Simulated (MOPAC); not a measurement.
# MNDOD run of SiH2ClO2 (SMILES O[Si](O)Cl)

Aim: the vertical ionisation energy of SiH2ClO2 at MNDOD, from 2 runs. 

The calculation is run with MOPAC 23.2.5.

8 further runs of the same task are left out: 8 set aside as unsound or not needed.

## Step 1: The molecule

SiH2ClO2 has 6 atoms, charge 0, and is taken as a doublet. SMILES: `O[Si](O)Cl`. Geometry: optimised at MNDOD. This is one conformer, not always the lowest.

Bond lengths: O1–Si2 1.694 Å, Si2–O3 1.695 Å, Si2–Cl4 2.094 Å, O1–H5 0.945 Å, O3–H6 0.945 Å. Angles: O1–Si2–O3 106.9°, O1–Si2–Cl4 114.0°, O3–Si2–Cl4 114.0°, Si2–O1–H5 127.7°, Si2–O3–H6 127.6°.

## Step 2: Vibrational wavenumbers at MNDOD

Input file input.mop:

```
MNDOD THERMO DOUBLET FORCE UHF AUX(PRECISION=9) THREADS=1
MNDOD frequencies

O -0.325518 1 1.454571 1 -0.450544 1
Si 0.095914 1 -0.184466 1 -0.365827 1
O 1.290846 1 -0.324803 1 0.827499 1
Cl -1.534069 1 -1.470006 1 -0.093272 1
H -1.062912 1 1.838358 1 -0.898921 1
H 1.625080 1 -1.117113 1 1.218283 1
```

Run with:

```
$ mopac input.mop
```

input.out:

```text
MOPAC v23.2.5
MNDOD CALCULATION RESULTS
[...]
           Empirical Formula: H2 O2 Si Cl  =     6 atoms
      MOLECULAR POINT GROUP   :   Cs
[...]
 DIPOLE           X         Y         Z       TOTAL
 POINT-CHG.     0.274    -0.371    -1.580     1.646
 HYBRID        -0.019     0.026     0.709     0.710
 SUM            0.255    -0.344    -0.871     0.970
          GRADIENT NORM =   0.09525
[...]
          ZERO POINT ENERGY      18.849 KCAL/MOL
[...]
 FREQUENCY           121.43         O 1 -- H 5         +35.3% (124.8%)      0.0%
[...]
 FREQUENCY           183.00         Si2 -- Cl4         +25.7% (162.8%)      0.0%
[...]
 FREQUENCY           931.82         Si2 -- O 3         +33.0% ( 78.4%)     83.5%
[...]
 FREQUENCY          1055.11         O 1 -- Si2         +32.5% ( 70.8%)     79.4%
[...]
 FREQUENCY          4005.70         O 3 -- H 6         +49.8% ( 70.7%)     99.9%
[...]
 FREQUENCY          4007.95         O 1 -- H 5         +49.8% ( 70.7%)     99.9%
[...]
   TEMP. (K)   PARTITION FUNCTION   H.O.F.    ENTHALPY  HEAT CAPACITY ENTROPY
                                   KCAL/MOL   CAL/MOLE    CAL/K/MOL  CAL/K/MOL
 298.00  VIB.     0.1233D+02                  1970.5365    12.3216    11.6046
         ROT.     0.1224D+06                   888.3052     2.9809    26.2623
         INT.     0.1510D+07                  2858.8417    15.3025    37.8670
         TRA.     0.9316D+27                  1480.5087     4.9681    39.6419
         TOT.                     -156.667    4339.3504    20.2706    77.5089
 200.00  VIB.     0.4063D+01                   902.6174     9.3247     7.2989
         ROT.     0.6732D+05                   596.1780     2.9809    25.0736
[...]
           FORCE CONSTANT IN CARTESIAN COORDINATES (Millidynes/A)
    ATOM   CHEMICAL       X               Y               Z
   NUMBER   SYMBOL  FORCE CONSTANT  FORCE CONSTANT  FORCE CONSTANT
      1       O        8.671024        5.625589        0.429437
      2      Si        7.080379        6.298852        2.314767
      3       O        8.204298        6.093935        0.427816
      4      Cl        0.634269        1.022983        1.621065
      5       H        3.913428        5.214326        0.259598
      6       H        7.422647        1.706748        0.257956
[...]
 * JOB ENDED NORMALLY *
[...]
```

Wall time 0.38 s (1 thread of AMD EPYC 7R43 (Zen 3), shared host).

## Step 3: The singlet cation: the energy at MNDOD

Edit input.mop of step 2 so:

```diff
@@ -1,3 +1,3 @@
-MNDOD THERMO DOUBLET FORCE UHF AUX(PRECISION=9) THREADS=1
-MNDOD frequencies
+MNDOD CHARGE=1 1SCF DISP AUX(PRECISION=6) T=10M THREADS=1
+ClH2O2Si, MNDOD
```

Run with:

```
$ mopac input.mop
```

input.out, shortened:

```text
MOPAC v23.2.5
MNDOD CALCULATION RESULTS
[...]
           Empirical Formula: H2 O2 Si Cl  =     6 atoms
      MOLECULAR POINT GROUP   :   Cs
[...]
     SCF FIELD WAS ACHIEVED
[...]
                              SUM =         43.34786 KCAL/MOL = FINAL HEAT OF FORMATION
          TOTAL ENERGY            =      -1018.42141 EV
          ELECTRONIC ENERGY       =      -2384.33715 EV
          CORE-CORE REPULSION     =       1365.91575 EV
          COSMO AREA              =        111.20 SQUARE ANGSTROMS
          COSMO VOLUME            =         98.59 CUBIC ANGSTROMS
          IONIZATION POTENTIAL    =         17.415488 EV
          HOMO LUMO ENERGIES (EV) =        -17.415 -8.328
          NO. OF FILLED LEVELS    =         12
          MOLECULAR WEIGHT        =         97.5531         POINT GROUP:  Cs
[...]
                             CARTESIAN COORDINATES
   1    O       -0.325518000     1.454571000    -0.450544000
   2   Si        0.095914000    -0.184466000    -0.365827000
   3    O        1.290846000    -0.324803000     0.827499000
   4   Cl       -1.534069000    -1.470006000    -0.093272000
   5    H       -1.062912000     1.838358000    -0.898921000
   6    H        1.625080000    -1.117113000     1.218283000
           Empirical Formula: H2 O2 Si Cl  =     6 atoms
      MOLECULAR POINT GROUP   :   Cs
[...]
              NET ATOMIC CHARGES AND DIPOLE CONTRIBUTIONS
  ATOM NO.   TYPE          CHARGE      No. of ELECS.   s-Pop       p-Pop       d-Pop
    1          O          -0.344007        6.3440     1.74674     4.59726
    2         Si           1.056258        2.9437     0.93108     1.48735     0.52531
    3          O          -0.343618        6.3436     1.74688     4.59674
    4         Cl           0.016221        6.9838     1.95955     5.00140     0.02282
    5          H           0.307660        0.6923     0.69234
    6          H           0.307486        0.6925     0.69251
 DIPOLE           X         Y         Z       TOTAL
 POINT-CHG.     1.361     0.044    -1.658     2.145
 HYBRID         0.277    -0.594    -1.179     1.349
 SUM            1.638    -0.550    -2.836     3.321
[...]
 * JOB ENDED NORMALLY *
[...]
```

It took 0.06 s on 1 thread of AMD EPYC 7R43 (Zen 3), shared host.

## Step 4: Results

Level: MNDOD.

```
                                          quantity            value
                   run 2, MNDOD: heat of formation  -156.7 kcal/mol
          run 2, MNDOD: lowest harmonic wavenumber         121 cm⁻¹
         run 2, MNDOD: highest harmonic wavenumber        4008 cm⁻¹
                   run 2, MNDOD: zero-point energy      78.9 kJ/mol
                      singlet cation: total energy     -37.42630 Eh
                       singlet cation: HOMO energy        -17.41 eV
                       singlet cation: LUMO energy         -8.33 eV
                     singlet cation: HOMO–LUMO gap          9.09 eV
                 singlet cation: heat of formation    43.3 kcal/mol
vertical ionisation energy (to the singlet cation)         8.673 eV
```

**Reading.** The vertical ionisation energy comes to 8.67 eV (200 kcal/mol). Only the singlet of the ionised species was computed; a triplet could lie lower. All 12 modes (run 2, MNDOD) are real, so the shape is a minimum at this level.
